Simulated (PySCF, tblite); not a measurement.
**C₂H₄Cl₂F₂Ge: geometry, infrared bands and NMR shifts**

Aim: predict the infrared bands and NMR shifts of C₂H₄Cl₂F₂Ge (`[F][GeH2][C@](F)(Cl)CCl`).

Computed with tblite 0.8.0 and PySCF 2.14.0, with density-fitted response routines of our own, on a single molecule in the gas phase. Atoms are numbered from 0 throughout.

**1. The molecule as given**

11 atoms, charge 0, multiplicity 1; geometry from: force field or distance geometry start.

Bonds of the start (Å): F0–Ge1 1.75, Ge1–C2 1.93, C2–F3 1.37, C2–Cl4 1.76, C2–C5 1.52, C5–Cl6 1.78, Ge1–H7 1.57, Ge1–H8 1.53, C5–H9 1.12, C5–H10 1.11.

**2. Relaxing the molecule with GFN2-xTB**

What the job is given:

```
{"job": {"kind": "relax", "xc": "GFN2-xTB", "basis": "xTB"}, "charge": 0, "multiplicity": 1}
F      1.261300     0.651900     1.926600
Ge     1.476500     0.157800     0.259600
C     -0.192800    -0.601300    -0.331700
F     -0.355300    -1.816000     0.269700
Cl    -0.224100    -0.851700    -2.070600
C     -1.408300     0.217600     0.059700
Cl    -1.243700     1.844800    -0.649600
H      2.538600    -0.993300     0.285900
H      1.937500     1.324000    -0.614600
H     -2.343100    -0.271000    -0.323100
H     -1.441200     0.339800     1.162000
```

Command:

```sh
$ OMP_NUM_THREADS=1 python probes_run.py task.json out
```

One launch serves the whole session: the jobs run in the order shown.

The log of the run:

```text
step      E/eV     max force
  0    -730.52341    2.027
  1    -730.62881    1.028
  2    -730.67191    0.360
  3    -730.67953    0.318
  4    -730.70102    0.379
  5    -730.71257    0.325
  6    -730.72126    0.268
  7    -730.72416    0.176
  8    -730.72577    0.110
  9    -730.72681    0.105
 10    -730.72831    0.143
 11    -730.73025    0.183
 12    -730.73301    0.174
 13    -730.73623    0.176
 14    -730.73914    0.179
 15    -730.74120    0.130
 16    -730.74244    0.081
 17    -730.74336    0.085
 18    -730.74446    0.097
 19    -730.74593    0.143
 20    -730.74781    0.147
 21    -730.74971    0.123
 22    -730.75128    0.099
 23    -730.75251    0.101
 24    -730.75338    0.087
 25    -730.75405    0.066
 26    -730.75456    0.061
 27    -730.75489    0.040
 28    -730.75511    0.050
 29    -730.75529    0.051
 30    -730.75549    0.040
 31    -730.75573    0.043
 32    -730.75599    0.048
 33    -730.75625    0.065
 34    -730.75649    0.069
 35    -730.75672    0.052
 36    -730.75692    0.050
 37    -730.75708    0.037
 38    -730.75719    0.029
 39    -730.75732    0.035
 40    -730.75753    0.048
 41    -730.75786    0.072
 42    -730.75825    0.067
 43    -730.75852    0.033
 44    -730.75866    0.026
 45    -730.75874    0.032
 46    -730.75884    0.031
 47    -730.75891    0.023
 48    -730.75894    0.012
 49    -730.75896    0.013
 50    -730.75897    0.012
 51    -730.75899    0.014
 52    -730.75901    0.015
 53    -730.75903    0.009
```

Step by step: (not every step is listed)

| step | energy from step 0 (eV) | largest force (eV/Å) |
| --- | --- | --- |
| 0 | 0.0000 | 2.0274 |
| 1 | -0.1054 | 1.0281 |
| 2 | -0.1485 | 0.3601 |
| 3 | -0.1561 | 0.3181 |
| 4 | -0.1776 | 0.3790 |
| 5 | -0.1892 | 0.3251 |
| 6 | -0.1979 | 0.2679 |
| 7 | -0.2007 | 0.1762 |
| 8 | -0.2024 | 0.1100 |
| 12 | -0.2096 | 0.1737 |
| 16 | -0.2190 | 0.0810 |
| 20 | -0.2244 | 0.1472 |
| 24 | -0.2300 | 0.0867 |
| 28 | -0.2317 | 0.0501 |
| 32 | -0.2326 | 0.0481 |
| 36 | -0.2335 | 0.0498 |
| 40 | -0.2341 | 0.0481 |
| 44 | -0.2352 | 0.0258 |
| 48 | -0.2355 | 0.0122 |
| 49 | -0.2355 | 0.0128 |
| 50 | -0.2356 | 0.0120 |
| 51 | -0.2356 | 0.0143 |
| 52 | -0.2356 | 0.0146 |
| 53 | -0.2356 | 0.0088 |

Close pairs (by a distance rule), those that changed most:

| bond | before (Å) | after (Å) | change (Å) |
| --- | --- | --- | --- |
| Ge1–C2 | 1.927 | 2.017 | +0.090 |
| Ge1–H7 | 1.566 | 1.501 | -0.065 |
| Ge1–H8 | 1.529 | 1.496 | -0.033 |
| C5–H9 | 1.122 | 1.091 | -0.031 |
| C2–Cl4 | 1.757 | 1.781 | +0.024 |
| C5–Cl6 | 1.783 | 1.761 | -0.022 |
| C5–H10 | 1.110 | 1.092 | -0.018 |
| C2–C5 | 1.517 | 1.509 | -0.008 |

The next job starts from the end point, and lists it.

**3. Harmonic vibrations with GFN2-xTB**

What the job is given:

```
{"job": {"kind": "ir", "xc": "GFN2-xTB", "basis": "xTB"}, "charge": 0, "multiplicity": 1}
F      1.272349     0.806586     1.769006
Ge     1.523934     0.169815     0.161297
C     -0.255827    -0.655166    -0.307626
F     -0.361225    -1.883659     0.295825
Cl    -0.223744    -0.939723    -2.065469
C     -1.447141     0.191284     0.069529
Cl    -1.030823     1.848966    -0.352751
H      2.535763    -0.917475     0.378835
H      1.943850     1.339005    -0.671873
H     -2.359383    -0.098955    -0.453336
H     -1.592329     0.141993     1.150598
```

The log of the run:

```text
mode    cm-1     km/mol
  1      65.6      6.44
  2      68.7      2.71
  3      82.5      2.39
  4     141.0     13.76
  5     160.9      5.53
  6     228.1     11.54
  7     261.8     16.46
  8     334.7     13.16
  9     384.1      1.48
 10     476.9    109.26
 11     495.5     59.25
 12     504.2     75.52
 13     544.0      3.83
 14     642.1     96.10
 15     679.3     20.99
 16     749.7    130.55
 17     772.6     15.99
 18     940.4     12.00
 19     999.7     72.74
 20    1083.7      9.69
 21    1121.4      2.70
 22    1222.4      2.33
 23    1413.2     14.36
 24    1962.5     97.63
 25    2029.2    389.40
 26    2968.7      0.10
 27    2977.6      1.58
```

The strongest bands and the atoms that carry them (share of the mass-weighted mode):

| cm⁻¹ | km/mol | atoms |
| --- | --- | --- |
| 477 | 109.3 | F0 65 %, Ge1 18 % |
| 496 | 59.2 | F3 21 %, C2 15 %, F0 13 %, C5 10 % |
| 504 | 75.5 | H7 31 %, H8 27 %, C5 15 % |
| 642 | 96.1 | H7 58 %, H8 30 % |
| 750 | 130.6 | H8 52 %, H7 41 % |
| 1000 | 72.7 | C2 61 %, F3 27 % |
| 1962 | 97.6 | H7 66 %, H8 33 % |
| 2029 | 389.4 | H8 66 %, H7 32 % |

**4. Shielding tensors: PBE0/pcSseg-1**

The job, as its differences from that of step 3:

```diff
@@ -1,2 +1,2 @@
-{"job": {"kind": "ir", "xc": "GFN2-xTB", "basis": "xTB"}, "charge": 0, "multiplicity": 1}
+{"job": {"kind": "nmr", "xc": "PBE0", "basis": "pcSseg-1"}, "charge": 0, "multiplicity": 1}
 F      1.272349     0.806586     1.769006
```

Method: GIAO PBE0/pcSseg-1 NMR shielding, non-relativistic, gas phase.

The log of the run:

```text
coarse grid: 50896 points
cycle   1  E = -3274.4385288619  dE =  1.056e-01  |g| = 1.168e+00  |ddm| = 3.181e+00
cycle   2  E = -3274.1431251335  dE =  2.954e-01  |g| = 1.769e+00  |ddm| = 1.775e+00
cycle   3  E = -3274.5881667686  dE = -4.450e-01  |g| = 2.464e-01  |ddm| = 1.261e+00
cycle   4  E = -3274.5966544785  dE = -8.488e-03  |g| = 7.098e-02  |ddm| = 1.829e-01
cycle   5  E = -3274.5971454110  dE = -4.909e-04  |g| = 8.042e-03  |ddm| = 4.242e-02
cycle   6  E = -3274.5971549358  dE = -9.525e-06  |g| = 4.214e-03  |ddm| = 1.039e-02
cycle   7  E = -3274.5971576838  dE = -2.748e-06  |g| = 1.070e-03  |ddm| = 3.219e-03
final grid: 103648 points
cycle   8  E = -3274.5971050185  dE =  9.486e-08  |g| = 1.499e-03  |ddm| = 2.026e-03
cycle   9  E = -3274.5971045904  dE =  4.281e-07  |g| = 2.243e-03  |ddm| = 2.211e-03
cycle  10  E = -3274.5971053466  dE = -7.561e-07  |g| = 1.291e-04  |ddm| = 1.339e-03
cycle  11  E = -3274.5971053501  dE = -3.535e-09  |g| = 2.283e-05  |ddm| = 1.312e-04
cycle  12  E = -3274.5971053502  dE = -9.641e-11  |g| = 5.190e-06  |ddm| = 2.267e-05
converged SCF energy = -3274.5971053502

GIAO shielding tensors (ppm)
atom      isotropic    diamagn.    paramagn.     s11        s22        s33       span
  0 F      410.610     475.679     -65.069    374.203    396.441    461.185     86.982
  1 Ge    1342.737    2752.698   -1409.961   1230.231   1345.436   1452.542    222.312
  2 C       64.802     243.975    -179.173     40.223     49.052    105.130     64.906
  3 F      302.242     473.800    -171.558    236.625    319.163    350.937    114.313
  4 Cl     701.056    1146.371    -445.315    452.813    639.487   1010.868    558.055
  5 C      130.626     246.840    -116.215    112.231    129.012    150.634     38.403
  6 Cl     848.467    1146.545    -298.078    689.737    824.634   1031.030    341.293
  7 H       26.372      27.044      -0.672     19.663     21.690     37.765     18.103
  8 H       25.821      26.833      -1.012     19.751     21.858     35.853     16.101
  9 H       27.659      27.987      -0.328     22.999     26.395     33.583     10.585
 10 H       27.217      28.570      -1.352     23.327     25.781     32.544      9.217
```

Run time: 35 s. Hardware: 1 thread of Arm Neoverse V1, shared host; peak memory 0.78 GiB.

The references, computed at this level on geometries of the same kind, shield at (ppm): 1H TMS 31.72, 13C TMS 186.9, 19F CFCl3 170.9, 73Ge GeMe4 1331, 35Cl HCl 950. Their shielding less the atom's gives the shift. The references are single molecules in the gas phase, so shifts against H2O, NH3, PH3, H3PO4 or CFCl3 are not on the usual liquid scales and can be off by tens of ppm.

| atoms | environment | σ (ppm) | δ (ppm) |
| --- | --- | --- | --- |
| C2 | fully substituted sp3 carbon bonded to Cl and F and Ge | 64.8 | 122.1 |
| C5 | sp3 CH2 bonded to Cl | 130.6 | 56.3 |
| H8 | hydrogen on a germanium bonded to C, F | 25.82 | 5.90 |
| H7 | hydrogen on a germanium bonded to C, F | 26.37 | 5.34 |
| H10 | hydrogen on an sp3 CH2 bonded to Cl | 27.22 | 4.50 |
| H9 | hydrogen on an sp3 CH2 bonded to Cl | 27.66 | 4.06 |
| F3 | fluorine on an sp3 carbon | 302.2 | -131.3 |
| F0 | fluorine bonded to Ge | 410.6 | -239.7 |
| Ge1 | germanium bonded to C, F, 2 H | 1343 | -12 |
| Cl4 | chlorine bonded to C | 701 | 249 |
| Cl6 | chlorine bonded to C | 848 | 101 |

The run also stored atomic charges by several schemes (e):

| atoms | Mulliken | IAO | Hirshfeld | ESP fit |
| --- | --- | --- | --- | --- |
| F0 | -0.50 | -0.54 | -0.26 | -0.29 |
| Ge1 | 0.81 | 0.94 | 0.40 | 0.45 |
| C2 | -0.17 | 0.07 | 0.05 | -0.01 |
| F3 | -0.28 | -0.28 | -0.09 | -0.09 |
| Cl4 | -0.06 | -0.07 | -0.05 | -0.06 |
| C5 | -0.08 | -0.26 | -0.05 | -0.49 |
| Cl6 | -0.12 | -0.05 | -0.01 | -0.05 |

Mayer bond orders: F0–Ge1 0.79, Ge1–C2 0.73, C2–F3 0.88, C2–Cl4 1.00, C2–C5 0.94, C5–Cl6 0.98.

**5. Outcome**

| quantity | value |
| --- | --- |
| strongest single infrared mode (GFN2-xTB) | 2029 cm⁻¹, 389 km/mol |
| zero-point energy (GFN2-xTB) | 33.3 kcal/mol |
| 13C shifts against TMS (PBE0/pcSseg-1) | 122.1, 56.3 ppm |
| 1H shifts against TMS (PBE0/pcSseg-1) | 5.90, 5.34, 4.50, 4.06 ppm |
| 19F shifts against CFCl3 (PBE0/pcSseg-1) | -131.3, -239.7 ppm |
| 73Ge shifts against GeMe4 (PBE0/pcSseg-1) | -12 ppm |
| 35Cl shifts against HCl (PBE0/pcSseg-1) | 249, 101 ppm |

Over 53 steps the energy fell by 0.236 eV; of the close pairs, Ge1–C2 changed most, 1.927 to 2.017 Å. No mode is imaginary among the 27: a minimum at this level. The strongest single mode, at 2029 cm⁻¹, moves mainly H8. GFN2-xTB is a fitted tight-binding method: band positions and strengths are rough. Its intensities can rank the bands wrongly. At PBE0/pcSseg-1: The largest span, 558 ppm, is at Cl4, where the paramagnetic term is -445 ppm. Spin-orbit coupling is left out, which matters for shieldings and couplings at and beside the heavy atoms.
